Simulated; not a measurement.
# Ga2SbN: under pressure

The task, for Ga2SbN: follow cell and modes under pressure.

Computed with an electronic-structure code (DFT PBEsol, scalar-relativistic, plane waves, PAW, unless a step's input says otherwise).

1 further run of the same task is left out (set aside as unsound or not needed).

## 1. The system as given

The structure is trigonal, space group R3m (No. 160). Conventional cell: a = 3.150 Å, b = 3.150 Å, c = 25.653 Å, α = 90.00°, β = 90.00°, γ = 120.00°. Around Ga (site symmetry 3m) lie 1 N at 1.99 Å. Ga (site symmetry 3m) has 3 N at 1.93 Å as nearest neighbours. Sb (site symmetry 3m) has 1 Ga at 2.72 Å as nearest neighbours. N (site symmetry 3m) is surrounded by 4 Ga at 1.93 to 1.99 Å.

Coordinates:

```
CELL_PARAMETERS angstrom
1.57488 0.90926 8.55116
-1.57488 0.90926 8.55116
0.00000 -1.81852 8.55116
ATOMIC_POSITIONS crystal
Ga 0.04821 0.04821 0.04821
Ga 0.48498 0.48498 0.48498
Sb 0.59086 0.59086 0.59086
N 0.12595 0.12595 0.12595
```

The cell was made up by rule, so the compound may not exist in this form.

It is the result of an earlier relaxation at this level (volume 18.37 Å³/atom; gap on the mesh: none (metal)).

The cell was built by a swap of N by Sb on half of its sites in GaN; it need not be the stable form of this composition.

## 2. The cell under 5 GPa

What is minimised here is the enthalpy; the energy can go up as the cell is squeezed.

File input.yaml:

```yaml
crystal:
  lattice:
    - [1.5748822575, 0.9092586953, 8.5511616228]
    - [-1.5748822575, 0.9092586953, 8.5511616228]
    - [0.0, -1.8185173906, 8.5511616228]
  atoms:
    - { symbol: Ga, position: [0.0482142879, 0.0482142879, 0.0482142879] }
    - { symbol: Ga, position: [0.4849766185, 0.4849766185, 0.4849766185] }
    - { symbol: Sb, position: [0.590856392, 0.590856392, 0.590856392] }
    - { symbol: "N", position: [0.1259527017, 0.1259527017, 0.1259527017] }
basis:
  ecutwfc: 420
kpoints:
  mp_grid: { grid: [12, 12, 12] }
hamiltonian:
  xc: pbesol
scf:
  occupations: { method: fermi_dirac, width: 0.15 }
output:
  forces: true
  stress: true
  eigenvalues: true
relax:
  adjacent_minimum: "off"
  f_tol: 0.001
  max_steps: 60
  cell: { stress_tol: 0.02, p_target: 5.0 }
```

Started as:

```bash
> dft run input.yaml --threads 2 --pin off --max-ram 6144MiB --backend cpu --events-out ev --progress --plain --runs-dir out
```

The log of the run:

```text
Warning: RAYON_NUM_THREADS=2 ignored (pool sized by the plan → 2); use --threads N
basis.fft_grid_basis auto: the FFT boxes are laid along the combinations [[1, 0, -1], [0, 1, -1], [0, 0, 1]] of the cell's own vectors, 3.150, 3.150 and 8.742 Å long. The dense box has 24×24×60 points. Along the cell's own vectors, as sized, it would have 60×60×60, 6.25 times as many. Of the 6 symmetry operations that the crystal satisfies within crystal.symmetry.tolerance (time reversal apart; of a slab, those that keep its plane) the dense box along the cell's own vectors carries 6, and the one as laid loses 4 of those. basis.fft_grid_basis: typed keeps the cell's own vectors: state it where this run's energies or levels are differenced outside the engine with another run's, or held beside a run that keeps those vectors.
band count auto-derived: 29 (N_el = 46.0; filled up to band 23; 28 by the electrons, moments and atoms)
Engine: dft, x86_64-unknown-linux-gnu
Pseudopotentials: kind: paw
Pseudopotential: Ga, paw, valence charge 13, recommended cutoff 420 eV (normal), Ga.paw
Pseudopotential: Sb, paw, valence charge 15, recommended cutoff 420 eV (normal), Sb.paw
Pseudopotential: N, paw, valence charge 5, recommended cutoff 420 eV (normal), N.paw
Functional definition: PBEsol
  exchange = pbesol_x
  correlation = pbesol_c
Crystal: 4 atoms, lattice volume = 73.470 Å³
Basis set: ecut = 420 eV, 1427 PW (Γ), FFT grids on a1−a3, a2−a3, a3, exchange–correlation on 48×48×120 points (8 copies of the dense FFT grid, shifted against one another)
Bands: 29, of which v1, the nominal top of the filled ones, is band 23 counted from 1 (22 counted from 0)
Symmetry: 6 space group operations
Space group: R3m (ITA 160), of the structure as read, at distance tolerance 4.2e-5 Å
k-points: 189 of 1728 (time reversal used)
Non-local potential: Ga, projectors of the file, l = 0: 2, l = 1: 2, l = 2: 3, l = 3: 1
Non-local potential: Sb, projectors of the file, l = 0: 2, l = 1: 2, l = 2: 2, l = 3: 2
Non-local potential: N, projectors of the file, l = 0: 2, l = 1: 2, l = 2: 1
PAW form: soft (Blöchl's): semilocal exchange-correlation on the pseudo side does not see the compensation charge
PAW frozen core: Ga, regenerated for the run's functional, and the local potential with it (the file was generated under x = pbe(κ = 0.804, μ = 0.2195149727645171), c = pbe(β = 0.06672455060314922))
PAW frozen core: Sb, regenerated for the run's functional, and the local potential with it (the file was generated under x = pbe(κ = 0.804, μ = 0.2195149727645171), c = pbe(β = 0.06672455060314922))
PAW frozen core: N, regenerated for the run's functional, and the local potential with it (the file was generated under x = pbe(κ = 0.804, μ = 0.2195149727645171), c = pbe(β = 0.06672455060314922))
PAW one-centre angular grid: Ga, 590 points (default); XC on 64 Gauss nodes
PAW one-centre angular grid: Sb, 590 points (default); XC on 64 Gauss nodes
PAW one-centre angular grid: N, 110 points (default); XC on 64 Gauss nodes
Initial density: superposition of atomic densities (neutral atoms: chi_scale 0, normalization atom), corrected by the library's trained network
Initial wavefunctions: pseudopotential atomic-orbital guess
Functional: x = pbesol(κ = 0.804, μ = 0.12345679012345678), c = pbesol(β = 0.046)
SCF iter   1: F=—  HF=-14273.318819 eV  |F-HF|=—  |Δ(HF+E_count)|=         —  Δρ=7.07e-3  dr2=5.79e-2  ethr=1.77e-3  ⟨swp⟩=5.9  Hψ=25202  notcnv=0
preconditioner: auto → Kerker (q_TF=auto, 2.523 Å⁻¹)  [metal: Δε(μ)=0.026 eV  Ē_g=18.834 eV  σ=0.150 eV  W_gap=0.04  n_scr=24 (ndim 8)  ℏωp=29.4 eV  f_vac=0.000  D(μ)=1.01/eV (n_scr^D=4)]
SCF iter   2: F=—  HF=-14273.308914 eV  |F-HF|=—  |Δ(HF+E_count)|=   9.91e-3  Δρ=2.96e-3  dr2=3.22e-2  ethr=1.26e-4  ⟨swp⟩=1.5  Hψ=7119  notcnv=0
SCF iter   3: F=—  HF=-14273.304850 eV  |F-HF|=—  |Δ(HF+E_count)|=   4.06e-3  Δρ=1.57e-3  dr2=1.35e-2  ethr=7.00e-5  ⟨swp⟩=1.0  Hψ=5435  notcnv=0  defer=3
SCF iter   4: F=—  HF=-14273.302173 eV  |F-HF|=—  |Δ(HF+E_count)|=   2.68e-3  Δρ=7.77e-4  dr2=1.72e-3  ethr=2.93e-5  ⟨swp⟩=2.1  Hψ=7338  notcnv=0  defer=3
SCF iter   5: F=—  HF=-14273.301855 eV  |F-HF|=—  |Δ(HF+E_count)|=   3.18e-4  Δρ=4.07e-4  dr2=3.60e-4  ethr=3.74e-6  ⟨swp⟩=2.0  Hψ=8574  notcnv=0  defer=3
SCF iter   6: F=—  HF=-14273.301727 eV  |F-HF|=—  |Δ(HF+E_count)|=   1.28e-4  Δρ=1.69e-4  dr2=7.44e-5  ethr=7.83e-7  ⟨swp⟩=2.0  Hψ=8583  notcnv=0  defer=3
SCF iter   7: F=—  HF=-14273.301712 eV  |F-HF|=—  |Δ(HF+E_count)|=   1.53e-5  Δρ=8.25e-5  dr2=9.55e-6  ethr=1.62e-7  ⟨swp⟩=2.5  Hψ=8885  notcnv=0  defer=10
SCF iter   8: F=—  HF=-14273.301711 eV  |F-HF|=—  |Δ(HF+E_count)|=   1.27e-6  Δρ=1.87e-5  dr2=5.53e-7  ethr=2.08e-8  ⟨swp⟩=1.9  Hψ=5805  notcnv=0  defer=10
SCF iter   9: F=-14273.301711 eV  HF=-14273.301711 eV  |F-HF|=2.71e-8  |Δ(HF+E_count)|=   5.46e-9  Δρ=5.05e-6  dr2=4.45e-8  ethr=2.17e-10  ⟨swp⟩=4.1  Hψ=21369  notcnv=0
the search or the solves at the SCF's close seem to have found levels that the self-consistency loop had missed (the run counts 1). By its estimate they hold under 1e-12 electrons; where the run keeps them, the occupations were computed again with them
SCF 1 converged in 9 iterations: F = -14273.301711 eV  dr2 = 4.45e-8
relax step   1: F+E_penalty+E_count = -14273.30171062 eV  Δ(F+E_penalty+E_count) = +0.000e0 eV  max|allowed force component| = 2.076e-4 eV/Å  Δτ_max = 0.0000 Å  P = +0.002 GPa  Ω = 73.470 Å³  (9 SCF iters, dr2 threshold 1.00e-7 eV, accepted)
Crystal: 4 atoms, lattice volume = 67.162 Å³
Basis set: ecut = 420 eV, 1305 PW (Γ), FFT grids on a1−a3, a2−a3, a3, exchange–correlation on 48×48×120 points (8 copies of the dense FFT grid, shifted against one another)
Initial density: handed on by an earlier stage of this run
Initial wavefunctions: those handed on with the density
iter 1 solved again at ethr=1.05e-4 eV; its pass at ethr=3.10e-3 eV (dr2=4.82e-2 eV) is discarded
SCF iter   1: F=—  HF=-14273.200648 eV  |F-HF|=—  |Δ(HF+E_count)|=         —  Δρ=9.55e-3  dr2=4.83e-2  ethr=1.05e-4  ⟨swp⟩=1.3  Hψ=31917  notcnv=0
preconditioner: auto → Kerker (q_TF=auto, 2.562 Å⁻¹)  [metal: Δε(μ)=0.033 eV  Ē_g=19.145 eV  σ=0.150 eV  W_gap=0.06  n_scr=18 (ndim 8)  ℏωp=30.7 eV  f_vac=0.000  D(μ)=1.18/eV (n_scr^D=4)]
SCF iter   2: F=—  HF=-14273.192833 eV  |F-HF|=—  |Δ(HF+E_count)|=   7.81e-3  Δρ=5.29e-3  dr2=2.22e-2  ethr=1.05e-4  ⟨swp⟩=1.1  Hψ=5504  notcnv=0
SCF iter   3: F=—  HF=-14273.189113 eV  |F-HF|=—  |Δ(HF+E_count)|=   3.72e-3  Δρ=1.20e-3  dr2=3.54e-3  ethr=4.82e-5  ⟨swp⟩=2.4  Hψ=9133  notcnv=0
SCF iter   4: F=—  HF=-14273.188549 eV  |F-HF|=—  |Δ(HF+E_count)|=   5.64e-4  Δρ=6.33e-4  dr2=9.10e-4  ethr=7.69e-6  ⟨swp⟩=2.0  Hψ=8590  notcnv=0
SCF iter   5: F=—  HF=-14273.188398 eV  |F-HF|=—  |Δ(HF+E_count)|=   1.51e-4  Δρ=3.07e-4  dr2=2.32e-4  ethr=1.98e-6  ⟨swp⟩=2.0  Hψ=7826  notcnv=0
SCF iter   6: F=—  HF=-14273.188333 eV  |F-HF|=—  |Δ(HF+E_count)|=   6.53e-5  Δρ=1.70e-4  dr2=5.53e-5  ethr=5.04e-7  ⟨swp⟩=2.0  Hψ=8490  notcnv=0
SCF iter   7: F=—  HF=-14273.188322 eV  |F-HF|=—  |Δ(HF+E_count)|=   1.05e-5  Δρ=5.61e-5  dr2=8.61e-6  ethr=1.20e-7  ⟨swp⟩=2.4  Hψ=7504  notcnv=0
SCF iter   8: F=—  HF=-14273.188321 eV  |F-HF|=—  |Δ(HF+E_count)|=   1.40e-6  Δρ=2.31e-5  dr2=8.32e-7  ethr=1.87e-8  ⟨swp⟩=2.4  Hψ=7437  notcnv=0
SCF iter   9: F=-14273.188320 eV  HF=-14273.188321 eV  |F-HF|=2.82e-7  |Δ(HF+E_count)|=   1.03e-7  Δρ=1.34e-5  dr2=1.21e-7  ethr=8.70e-10  ⟨swp⟩=7.1  Hψ=27662  notcnv=0
SCF 2 converged in 9 iterations: F = -14273.188320 eV  dr2 = 1.21e-7
relax step   2: F+E_penalty+E_count = -14273.18832032 eV  Δ(F+E_penalty+E_count) = +1.134e-1 eV  max|allowed force component| = 3.104e-1 eV/Å  Δτ_max = 0.1311 Å  P = +5.667 GPa  Ω = 67.162 Å³  energy of the carried Pulay correction = +7.465e-3 eV  (9 SCF iters, dr2 threshold 4.00e-7 eV, accepted)
Crystal: 4 atoms, lattice volume = 68.675 Å³
Basis set: ecut = 420 eV, 1311 PW (Γ), FFT grids on a1−a3, a2−a3, a3, exchange–correlation on 48×48×120 points (8 copies of the dense FFT grid, shifted against one another)
iter 1 solved again at ethr=1.43e-5 eV; its pass at ethr=3.10e-3 eV (dr2=6.60e-3 eV) is discarded
SCF iter   1: F=—  HF=-14273.246594 eV  |F-HF|=—  |Δ(HF+E_count)|=         —  Δρ=3.49e-3  dr2=6.59e-3  ethr=1.43e-5  ⟨swp⟩=1.0  Hψ=32184  notcnv=0
preconditioner: auto → Kerker (q_TF=auto, 2.552 Å⁻¹)  [metal: Δε(μ)=0.004 eV  Ē_g=19.106 eV  σ=0.150 eV  W_gap=0.01  n_scr=24 (ndim 8)  ℏωp=30.4 eV  f_vac=0.000  D(μ)=1.10/eV (n_scr^D=4)]
SCF iter   2: F=—  HF=-14273.245697 eV  |F-HF|=—  |Δ(HF+E_count)|=   8.97e-4  Δρ=1.94e-3  dr2=2.84e-3  ethr=1.43e-5  ⟨swp⟩=1.0  Hψ=5481  notcnv=0
SCF iter   3: F=—  HF=-14273.245236 eV  |F-HF|=—  |Δ(HF+E_count)|=   4.61e-4  Δρ=4.62e-4  dr2=3.15e-4  ethr=6.17e-6  ⟨swp⟩=2.0  Hψ=7766  notcnv=0
SCF iter   4: F=—  HF=-14273.245125 eV  |F-HF|=—  |Δ(HF+E_count)|=   1.10e-4  Δρ=2.81e-4  dr2=1.11e-4  ethr=6.86e-7  ⟨swp⟩=2.0  Hψ=8564  notcnv=0
SCF iter   5: F=—  HF=-14273.245103 eV  |F-HF|=—  |Δ(HF+E_count)|=   2.22e-5  Δρ=7.68e-5  dr2=1.97e-5  ethr=2.41e-7  ⟨swp⟩=2.4  Hψ=8001  notcnv=0
SCF iter   6: F=—  HF=-14273.245100 eV  |F-HF|=—  |Δ(HF+E_count)|=   2.83e-6  Δρ=2.86e-5  dr2=3.11e-6  ethr=4.29e-8  ⟨swp⟩=2.0  Hψ=6245  notcnv=0
SCF iter   7: F=—  HF=-14273.245100 eV  |F-HF|=—  |Δ(HF+E_count)|=   4.39e-7  Δρ=1.77e-5  dr2=4.14e-7  ethr=6.76e-9  ⟨swp⟩=2.3  Hψ=7821  notcnv=0
SCF iter   8: F=-14273.245100 eV  HF=-14273.245100 eV  |F-HF|=2.80e-7  |Δ(HF+E_count)|=   7.08e-8  Δρ=1.14e-5  dr2=1.94e-7  ethr=8.70e-10  ⟨swp⟩=5.6  Hψ=22596  notcnv=0
SCF 3 converged in 8 iterations: F = -14273.245100 eV  dr2 = 1.94e-7
relax step   3: F+E_penalty+E_count = -14273.24509957 eV  Δ(F+E_penalty+E_count) = -5.678e-2 eV  max|allowed force component| = 1.114e-1 eV/Å  Δτ_max = 0.0469 Å  P = +4.395 GPa  Ω = 68.675 Å³  energy of the carried Pulay correction = +5.614e-3 eV  (8 SCF iters, dr2 threshold 4.00e-7 eV, accepted)
[... 12 lines left out ...]
relax step   4: F+E_penalty+E_count = -14273.22522948 eV  Δ(F+E_penalty+E_count) = +1.987e-2 eV  max|allowed force component| = 2.881e-1 eV/Å  Δτ_max = 0.0218 Å  P = +5.621 GPa  Ω = 68.109 Å³  energy of the carried Pulay correction = +6.302e-3 eV  (8 SCF iters, dr2 threshold 4.00e-7 eV, rejected (line search))
[... 18 lines left out ...]
relax step   5: F+E_penalty+E_count = -14273.23637848 eV  Δ(F+E_penalty+E_count) = +8.721e-3 eV  max|allowed force component| = 9.944e-3 eV/Å  Δτ_max = 0.0057 Å  P = +4.921 GPa  Ω = 68.349 Å³  energy of the carried Pulay correction = +6.010e-3 eV  (14 SCF iters, accepted)
[... 10 lines left out ...]
relax step   6: F+E_penalty+E_count = -14273.23468735 eV  Δ(F+E_penalty+E_count) = +1.691e-3 eV  max|allowed force component| = 3.544e-3 eV/Å  Δτ_max = 0.0012 Å  P = +5.002 GPa  Ω = 68.292 Å³  energy of the carried Pulay correction = +6.079e-3 eV  (6 SCF iters, dr2 threshold 3.77e-8 eV, accepted)
[... 9 lines left out ...]
relax step   7: F+E_penalty+E_count = -14273.23467771 eV  Δ(F+E_penalty+E_count) = +9.635e-6 eV  max|allowed force component| = 6.259e-5 eV/Å  Δτ_max = 0.0002 Å  P = +5.000 GPa  Ω = 68.291 Å³  energy of the carried Pulay correction = +6.080e-3 eV  (6 SCF iters, dr2 threshold 7.85e-10 eV, accepted)
[... 12 lines left out ...]
relax step   8: F+E_penalty+E_count = -14273.23009791 eV  Δ(F+E_penalty+E_count) = +4.580e-3 eV  max|allowed force component| = 3.614e-4 eV/Å  Δτ_max = 0.0000 Å  P = +4.920 GPa  Ω = 68.291 Å³  stress off target by 1.00e-1 GPa  SCF on the basis re-selected at this cell (its energy is not comparable with the rows above)  (9 SCF iters)
[... 11 lines left out ...]
relax step   9: F+E_penalty+E_count = -14273.22813218 eV  Δ(F+E_penalty+E_count) = +1.966e-3 eV  max|allowed force component| = 1.436e-4 eV/Å  Δτ_max = 0.0012 Å  P = +4.999 GPa  Ω = 68.225 Å³  energy of the carried Pulay correction = +7.966e-5 eV  (6 SCF iters, dr2 threshold 2.50e-8 eV, accepted)
iter 1 solved again at ethr=1.44e-7 eV; its pass at ethr=3.10e-3 eV (dr2=6.62e-5 eV) is discarded
SCF iter   1: F=—  HF=-14273.228068 eV  |F-HF|=—  |Δ(HF+E_count)|=         —  Δρ=4.08e-6  dr2=1.43e-8  ethr=1.44e-7  ⟨swp⟩=2.8  Hψ=37127  notcnv=0
eigensolver tolerance schedule: the retry pair's looser diagonalisation over-reported the residual by 4633.19 of it (diagonalisation noise at 0.27 of the residual, at the tolerance the schedule requests for it); recorded, not acted on — ethr = c·dr2/N_el stays at c = 1.0e-1
SCF iter   2: F=—  HF=-14273.228063 eV  |F-HF|=—  |Δ(HF+E_count)|=   4.92e-6  Δρ=2.55e-6  dr2=6.12e-9  ethr=3.10e-11  ⟨swp⟩=3.0  Hψ=11400  notcnv=0
SCF iter   3: F=—  HF=-14273.228063 eV  |F-HF|=—  |Δ(HF+E_count)|=  2.58e-10  Δρ=1.11e-6  dr2=3.13e-9  ethr=1.33e-11  ⟨swp⟩=1.0  Hψ=5481  notcnv=0
SCF iter   4: F=—  HF=-14273.228063 eV  |F-HF|=—  |Δ(HF+E_count)|=  5.98e-10  Δρ=5.96e-7  dr2=8.41e-10  ethr=6.81e-12  ⟨swp⟩=2.2  Hψ=8235  notcnv=0
SCF iter   5: F=—  HF=-14273.228063 eV  |F-HF|=—  |Δ(HF+E_count)|=  1.24e-10  Δρ=4.54e-7  dr2=3.60e-10  ethr=1.83e-12  ⟨swp⟩=2.0  Hψ=7270  notcnv=0
SCF iter   6: F=—  HF=-14273.228063 eV  |F-HF|=—  |Δ(HF+E_count)|=  6.55e-11  Δρ=1.12e-7  dr2=1.90e-11  ethr=1.00e-12  ⟨swp⟩=1.9  Hψ=6148  notcnv=0
SCF iter   7: F=-14273.228063 eV  HF=-14273.228063 eV  |F-HF|=3.64e-12  |Δ(HF+E_count)|=    0.00e0  Δρ=6.09e-8  dr2=3.18e-12  ethr=1.00e-12  ⟨swp⟩=5.7  Hψ=22974  notcnv=0
SCF 10 converged in 7 iterations: F = -14273.228063 eV  dr2 = 3.18e-12
relax step  10: F+E_penalty+E_count = -14273.22806323 eV  Δ(F+E_penalty+E_count) = +6.896e-5 eV  max|allowed force component| = 1.317e-4 eV/Å  Δτ_max = 0.0000 Å  P = +4.998 GPa  Ω = 68.225 Å³  stress off target by 3.41e-3 GPa  SCF on the basis re-selected at this cell (its energy is not comparable with the rows above)  (7 SCF iters)
basis re-selected at this cell: Δ(F+E_penalty+E_count) = +6.896e-5 eV, ΔP = -0.001 GPa vs the last step (what re-selecting the basis moved, of the pressure what is left beyond the Pulay correction that the steps carried, after the strain that the cell walked since its last selection, with what the two solves' SCF thresholds leave and, on support functions, any second-order correction that the steps lacked; it is no measure of the basis error at this ecutwfc). This SCF's stress stands 3.41e-3 GPa from its target on what of the cell is left free (relax.cell.stress_tol is 2.00e-2 GPa) and its largest allowed force component is 1.32e-4 eV/Å (relax.f_tol is 1.00e-3 eV/Å): within both
SCF converged after 7 iterations
Free energy (F): -14273.228063 eV
Harris-Foulkes:  -14273.228063 eV  (|F-HF|=3.64e-12)
Internal energy: -14273.144781 eV  (E = F + TS)
E sigma→0 (E₀):  -14273.186422 eV
Entropy (-TS):   -0.083282 eV (-20.821 meV/atom)
Fermi energy:    10.584484 eV
--- Per-component energies (eV) ---
  E_band       = -185.136550
  E_kinetic    = 571.637232
  E_local      = -5428.399614  (includes V_loc(G=0)·N_el)
  E_nonlocal   = 1263.087935
  E_hartree    = 2517.143323
  E_xc         = -335.261703
  E_vxc        = -290.364029  (∫ρ·V_xc dr)
  E_paw        = -8521.046555  (= ΣΔE_a)
  E_vpaw       = -1335.384541  (= ΣTr[D̂ρ^β])
  E_aug_tail   = -0.000140  (compensation charges beyond the density's cutoff)
  E_ewald      = -4342.391170
  E_core_change = 2.085911  (= ΣΔE_core)
  E_smearing   = -0.083282  (= −TS)
  E_closure    = 0.000000  (closes the sum)
  Σ components = -14273.228063   (vs F -14273.228063, Δ=0.00e0)
--- Forces (eV/Å), atoms counted from 1 ---
  atom   1  Ga    -0.00000000     0.00000000    -0.00013177
  atom   2  Ga     0.00000000     0.00000000    -0.00001806
  atom   3  Sb    -0.00000000    -0.00000000     0.00011847
  atom   4  N      0.00000000    -0.00000000     0.00003117
  max |Σ_I F_I| component: 1.93e-7 eV/Å
--- Stress (GPa, compression-positive) ---
        4.998914      -0.000000      -0.000000
       -0.000000       4.998914       0.000000
       -0.000000       0.000000       4.996587
  P = ⅓ Tr σ = 4.9981 GPa (49.981 kbar)
--- Band table (eV; the first three rows and the last of 189) ---
  k-point 0: bands = ["-18.4542", "-18.4542", "-18.3553", "-18.2613", "-18.2613", "-6.2225", "-4.0211", "-3.9800", "-3.9800", "-3.9336", "-3.9336", "-3.7681", "-3.7681", "-3.6811", "-3.6811", "-3.5797", "-1.8126", "1.7735", "6.3878", "6.8613", "9.1302", "9.1302", "13.6536", "14.9712", "17.3734", "17.3734", "18.5273", "20.3589", "20.3589"]
  k-point 1: bands = ["-18.4557", "-18.4434", "-18.3485", "-18.2665", "-18.2626", "-6.1687", "-4.0122", "-3.9719", "-3.9676", "-3.9365", "-3.9233", "-3.7793", "-3.7684", "-3.6930", "-3.6805", "-3.5334", "-1.6674", "1.9103", "6.3814", "7.0261", "8.6992", "9.0103", "13.9362", "14.9847", "16.0545", "16.8953", "18.6323", "19.3915", "20.0805"]
  k-point 2: bands = ["-18.4616", "-18.4138", "-18.3283", "-18.2805", "-18.2659", "-6.0288", "-3.9922", "-3.9520", "-3.9369", "-3.9343", "-3.8947", "-3.8050", "-3.7674", "-3.7147", "-3.6771", "-3.3974", "-1.2342", "2.3177", "6.3041", "7.2241", "8.0928", "8.6986", "13.3322", "14.3251", "15.2684", "15.9138", "17.4527", "18.6197", "19.1480"]
  k-point 188: bands = ["-18.4542", "-18.4542", "-18.3553", "-18.2613", "-18.2613", "-6.2186", "-4.0086", "-3.9800", "-3.9800", "-3.9336", "-3.9336", "-3.7681", "-3.7681", "-3.6812", "-3.6812", "-3.5925", "-1.9072", "2.6230", "3.9975", "9.1301", "9.1301", "9.8850", "11.4037", "16.0710", "17.3422", "17.3422", "17.7982", "20.6036", "20.6036"]
--- Relaxed structure (8 steps of the walk, 7 accepted, 2 SCFs on fresh bases) ---
  F+E_penalty+E_count = -14273.22806323 eV   max|allowed force component| = 1.317e-4 eV/Å   (the final SCF, on the basis selected at the relaxed cell)
  cell:  # Å, volume = 68.2251 Å³
    - [1.5494251733696243, 0.8945610409341356, 8.20374442134552]
    - [-1.5494251733696243, 0.8945610409341356, 8.20374442134552]
    - [6.02564641702618e-34, -1.7891220818682685, 8.20374442134552]
  atoms:
    - { symbol: Ga, position: [0.04484332947862419, 0.04484332947862419, 0.04484332947862418] }
    - { symbol: Ga, position: [0.48559648857747767, 0.48559648857747767, 0.4855964885774778] }
    - { symbol: Sb, position: [0.5945153309308293, 0.5945153309308293, 0.5945153309308292] }
    - { symbol: N, position: [0.12504485111306884, 0.12504485111306884, 0.12504485111306887] }
```

Wall time 3.3 min (2 threads of AMD EPYC 7R43 (Zen 3), shared host); peak memory 0.68 GiB.

Relaxation path:

```csv
step,E - E(step 1) (eV/cell),largest force component (eV/Å),pressure (GPa),volume (Å³)
1,0.0000,0.0002,0.00,73.47
2,0.1134,0.3104,5.67,67.16
3,0.0566,0.1114,4.39,68.68
4,0.0765,0.2881,5.62,68.11
5,0.0653,0.0099,4.92,68.35
6,0.0670,0.0035,5.00,68.29
7,0.0670,0.0001,5.00,68.29
8,0.0716,0.0004,4.92,68.29
9,0.0736,0.0001,5.00,68.23
10,0.0736,0.0001,5.00,68.23
```

Step 1 is the start. Steps 8, 10 each repeat the geometry before them on a plane-wave basis chosen anew, so the energy can jump there without any move. Step 4 was tried and not accepted.

Lengths and angles in the start's conventional setting:

«Before» is this run's own start.

|  | before | after | change |
| --- | --- | --- | --- |
| a (Å) | 3.150 | 3.099 | -1.6 % |
| b (Å) | 3.150 | 3.099 | -1.6 % |
| c (Å) | 25.653 | 24.611 | -4.1 % |
| volume (Å³/atom) | 18.37 | 17.06 | -7.1 % |
| shortest distance (Å) | 1.934 | 1.910 | -1.2 % |
| space group (0.01 Å) | R3m | R3m | same |

Forces and stress were held to the start's 6 operations: a distortion of lower symmetry was not tested.

[end of part 1 of 4]
